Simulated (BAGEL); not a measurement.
**SiHCl2F (SMILES F[SiH](Cl)Cl): HF/6-31G(d) (density fitting with qzvpp-jkfit, spherical functions)**

What is the energy change on altering one bond length of SiHCl2F at HF/6-31G* (density fitting with qzvpp-jkfit, spherical functions)? 

The calculation is run with BAGEL 1.2.2.

1 further run of the same task is left out (set aside as unsound or not needed). Runs told in other sessions of the task aren't counted.

### 1 Starting point

The species is SiHCl2F (5 atoms), meant as a singlet with charge 0. As SMILES, `F[SiH](Cl)Cl`. The coordinates come from a PBE0-D4/def2-TZVP relaxation.

Bond lengths: F1–Si2 1.581 Å, Si2–Cl3 2.024 Å, Si2–Cl4 2.024 Å, Si2–H5 1.467 Å. Angles: F1–Si2–Cl3 108.4°, F1–Si2–Cl4 108.4°, Cl3–Si2–Cl4 110.2°, F1–Si2–H5 109.1°, Cl3–Si2–H5 110.4°, Cl4–Si2–H5 110.4°.

### 2 The energy at HF/6-31G(d) (density fitting with qzvpp-jkfit, spherical functions)

Contents of input.json:

```json
{ "bagel": [

{
  "title": "molecule",
  "basis": "6-31gs.json",
  "df_basis": "qzvpp-jkfit",
  "angstrom": true,
  "geometry": [
    { "atom": "F", "xyz": [    0.035500,   -0.682700,    1.466900 ] },
    { "atom": "Si", "xyz": [    0.115700,   -0.048400,    0.020800 ] },
    { "atom": "Cl", "xyz": [   -0.511900,    1.872300,    0.131500 ] },
    { "atom": "Cl", "xyz": [   -1.092800,   -1.108700,   -1.208300 ] },
    { "atom": "H", "xyz": [    1.503300,   -0.106100,   -0.452400 ] }
  ]
},
{
  "title": "hf"
},
{
  "title": "print",
  "file": "orbitals.molden",
  "orbitals": true
}

]}
```

The basis set 6-31G* is read from a file made from the Basis Set Exchange's data (not shown).

Launch:

```sh
BAGEL_NUM_THREADS=1 BAGEL input.json > input.out
```

The program printed:

```text
* using 1 threads per process

  ===============================================================
  ===============================================================

  *** Geometry ***

  { "atom" : "F", "xyz" : [      0.067085,     -1.290116,      2.772039 ] },
  { "atom" : "Si", "xyz" : [      0.218641,     -0.091463,      0.039306 ] },
  { "atom" : "Cl", "xyz" : [     -0.967351,      3.538134,      0.248499 ] },
  { "atom" : "Cl", "xyz" : [     -2.065093,     -2.095139,     -2.283356 ] },
  { "atom" : "H", "xyz" : [      2.840825,     -0.200500,     -0.854912 ] },

  Number of auxiliary basis functions:      479

  Since a DF basis is specified, we compute 2- and 3-index integrals:
    o Being stored without compression. Storage requirement is 0.019 GB

  Number of basis functions:       70
  Number of electrons      :       58

    * METHOD: MOLECULE                             0.18

  *** RHF ***

  === Nuclear Repulsion ===
   281.0984981969

      * DIIS with orbital gradients will be used.

  === RHF iteration (6-31gs.json) ===
      0      -1307.91253800          0.01832686           0.06
      1      -1308.01548446          0.01147099           0.06
      2      -1308.06302990          0.00101880           0.06
      3      -1308.06377243          0.00035089           0.06
      4      -1308.06385783          0.00006209           0.06
      5      -1308.06386181          0.00001513           0.06
      6      -1308.06386210          0.00000388           0.06
      7      -1308.06386211          0.00000072           0.06
      8      -1308.06386211          0.00000028           0.06
      9      -1308.06386211          0.00000008           0.06
     10      -1308.06386211          0.00000002           0.06
     11      -1308.06386211          0.00000001           0.06
    * SCF iteration converged.

    * Permanent dipole moment:
           (   -0.518255,     0.007294,     0.208321) a.u.

    * METHOD: HF                                   0.80

    * METHOD: PRINT                                0.01

  ===============================================================
```

Run time: 1.1 s. Hardware: 1 thread of Arm Neoverse V2, shared host.

### 3 The distorted shape, same level

Contents of job.json:

```json
{ "bagel" : [

{
  "title" : "molecule",
  "basis" : "6-31gs.json",
  "df_basis" : "qzvpp-jkfit",
  "angstrom" : true,
  "geometry" : [
    { "atom" : "F", "xyz" : [      -0.380816,      -0.665389,       1.608872 ] },
    { "atom" : "Si", "xyz" : [      -0.300616,      -0.031089,       0.162772 ] },
    { "atom" : "Cl", "xyz" : [      -0.928216,       1.889611,       0.273472 ] },
    { "atom" : "Cl", "xyz" : [      -1.509116,      -1.091389,      -1.066328 ] },
    { "atom" : "H", "xyz" : [       1.503300,      -0.106100,      -0.452400 ] }
  ]
},

{
  "title" : "hf"
},

{
  "title" : "print",
  "file" : "orbitals.molden",
  "orbitals" : true
}

]}
```

The basis set 6-31G* is read from a file made from the Basis Set Exchange's data (not shown).

Launch:

```sh
BAGEL_NUM_THREADS=1 BAGEL job.json > job.out
```

The program printed:

```text
* using 1 threads per process

  ===============================================================
  ===============================================================

  *** Geometry ***

  { "atom" : "F", "xyz" : [     -0.719638,     -1.257403,      3.040327 ] },
  { "atom" : "Si", "xyz" : [     -0.568082,     -0.058750,      0.307595 ] },
  { "atom" : "Cl", "xyz" : [     -1.754074,      3.570847,      0.516787 ] },
  { "atom" : "Cl", "xyz" : [     -2.851816,     -2.062426,     -2.015068 ] },
  { "atom" : "H", "xyz" : [      2.840825,     -0.200500,     -0.854912 ] },

  Number of auxiliary basis functions:      479

  Since a DF basis is specified, we compute 2- and 3-index integrals:
    o Being stored without compression. Storage requirement is 0.019 GB

  Number of basis functions:       70
  Number of electrons      :       58

    * METHOD: MOLECULE                             0.18

  *** RHF ***

  === Nuclear Repulsion ===
   279.0222421519

      * DIIS with orbital gradients will be used.

  === RHF iteration (6-31gs.json) ===
      0      -1307.86520022          0.01831120           0.06
      1      -1307.96583498          0.01168909           0.06
      2      -1308.01522857          0.00099085           0.06
      3      -1308.01600070          0.00036350           0.06
      4      -1308.01609623          0.00006351           0.06
      5      -1308.01610063          0.00001597           0.06
      6      -1308.01610097          0.00000452           0.06
      7      -1308.01610100          0.00000088           0.06
      8      -1308.01610100          0.00000035           0.06
      9      -1308.01610100          0.00000010           0.06
     10      -1308.01610100          0.00000003           0.06
     11      -1308.01610100          0.00000001           0.05
     12      -1308.01610100          0.00000000           0.06
    * SCF iteration converged.

    * Permanent dipole moment:
           (   -0.236387,    -0.016821,     0.139771) a.u.

    * METHOD: HF                                   0.85

    * METHOD: PRINT                                0.01

  ===============================================================
```

Wall time 1.2 s (1 thread of Arm Neoverse V2, shared host).

### 4 What came out

Level: HF/6-31G* (density fitting with qzvpp-jkfit, spherical functions).

| quantity | value |
| --- | --- |
| first shape: total energy | -1308.06386 Eh |
| first shape: dipole moment | 1.42 D |
| first shape: HOMO energy | -13.05 eV |
| first shape: LUMO energy | 3.85 eV |
| first shape: HOMO–LUMO gap | 16.90 eV |
| distorted shape: total energy | -1308.01610 Eh |
| distorted shape: dipole moment | 0.70 D |
| distorted shape: HOMO energy | -12.30 eV |
| distorted shape: LUMO energy | 2.92 eV |
| distorted shape: HOMO–LUMO gap | 15.22 eV |
| energy change with the Si2–H5 bond stretched from 1.467 to 1.907 Å | 1.300 eV |

In words: With the Si2–H5 bond stretched from 1.467 to 1.907 Å the energy rises by 1.30 eV (30 kcal/mol). The first shape isn't relaxed at this level, so the change isn't measured from a minimum.
